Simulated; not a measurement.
# HS (SMILES [SH]): UHSE06/def2-TZVPPD

Aim: the electronic atomisation energy of HS at UHSE06/def2-TZVPPD, from 3 runs. 

The calculation is run with an electronic-structure code.

27 further runs of the same task are left out: 1 that didn't finish, 26 set aside as unsound or not needed.

**1. The molecule**

HS has 2 atoms, charge 0, and is taken as a doublet. SMILES: `[SH]`. The coordinates come from a PBE0-D4/def2-TZVP relaxation.

Bond lengths: S1–H2 1.346 Å.

**2. The energy at UHSE06/def2-TZVPPD**

molecule.yaml reads:

```yaml
crystal:
  periodic: [false, false, false]
  atoms:
    - {symbol: S, position_ang: [0.574560, -0.187810, 0.295460]}
    - {symbol: H, position_ang: [-0.574560, 0.187810, -0.295460]}
basis:
  gaussian:
    orbitals: def2-TZVPPD.json
output: {orbitals: {seedname: orbitals}}
accuracy: high
magnetization:
  spin_polarized: true
  initial_magnetization: 1
hamiltonian:
  xc: hse06
```

The basis set def2-TZVPPD is read from a file made from the Basis Set Exchange's data (not shown).

Launch:

```sh
$ dft run molecule.yaml --threads 1 --pin off --max-ram 3480MiB --events-out events.jsonl --progress --plain --runs-dir runs
```

Log:

```text
Warning: RAYON_NUM_THREADS=1 ignored (pool sized by the plan → 1); use --threads N
Functional definition: HSE06
  name "HSE06"
  parameter a = 0.25
  parameter omega = 0.11/bohr
  exchange = pbe_x - a*pbe_x_sr(omega) + a*exact_x_sr(omega)
  correlation = pbe_c
851 factors; integrals over basis functions are off by at most 3.3e-9 eV
76 factors; integrals over basis functions are off by at most 1.8e-9 eV
mean field evaluation 1: about -10846.3627 eV, gradient 6.6e0 eV
mean field evaluation 2: about -10846.5325 eV, gradient 4.6e0 eV
mean field evaluation 4: about -10846.6203 eV, gradient 5.7e-1 eV
mean field evaluation 8: about -10846.6277 eV, gradient 1.2e-2 eV
mean field evaluation 16: about -10846.6277 eV, gradient 3.8e-6 eV
mean field -10846.62769906 eV, -398.6062158322 hartree, gradient 4.9e-8 eV, S^2 0.755450; 0 other end points of the search recorded, 0 dependent functions left out
reference -10846.62770354 eV, -398.6062159969 hartree; 9, 8 occupied and 59, 60 virtual orbitals, 851 factors
Total energy: -10846.62770354 eV, -398.6062159969 hartree
```

Run time: 3.3 s. Hardware: 1 thread of Arm Neoverse V1, shared host; peak memory 0.14 GiB.

**3. The H atom at the same level**

molecule.yaml reads:

```yaml
crystal:
  periodic: [false, false, false]
  atoms:
    - {symbol: H, position_ang: [0.000000, 0.000000, 0.000000]}
basis:
  gaussian: {orbitals: def2-TZVPPD.json}
total_charge: 0
magnetization: {spin_polarized: true, initial_magnetization: 1}
hamiltonian: {xc: {name: HSE06}}
accuracy: high
```

The basis set def2-TZVPPD is read from a file made from the Basis Set Exchange's data (not shown).

Run the same way, it converges to -0.50075 Eh (log not shown).

**4. The S atom**

job.yaml reads:

```yaml
crystal:
  periodic: [false, false, false]
  atoms:
    - {symbol: S, position_ang: [0.000000, 0.000000, 0.000000]}
basis:
  gaussian: {orbitals: def2-TZVPPD.json}
magnetization: {spin_polarized: true, initial_magnetization: 2}
hamiltonian: {xc: {name: HSE06}}
accuracy: high
```

The basis set def2-TZVPPD is read from a file made from the Basis Set Exchange's data (not shown).

Run the same way, it converges to -397.96682 Eh (log not shown).

**5. Summary of results**

At UHSE06/def2-TZVPPD:

| quantity | value |
| --- | --- |
| molecule: total energy | -398.60622 Eh |
| molecule: HOMO energy (highest over α and β) | -7.07 eV |
| molecule: LUMO energy (lowest over α and β) | -4.91 eV |
| molecule: ⟨S²⟩ | 0.755 |
| H atom: total energy | -0.50075 Eh |
| H atom: ⟨S²⟩ | 0.750 |
| S atom: total energy | -397.96682 Eh |
| S atom: ⟨S²⟩ | 2.005 |
| electronic atomisation energy | 3.773 eV |

Taking the molecule apart into free atoms costs 3.77 eV (87 kcal/mol), before zero-point energy and without spin-orbit coupling.
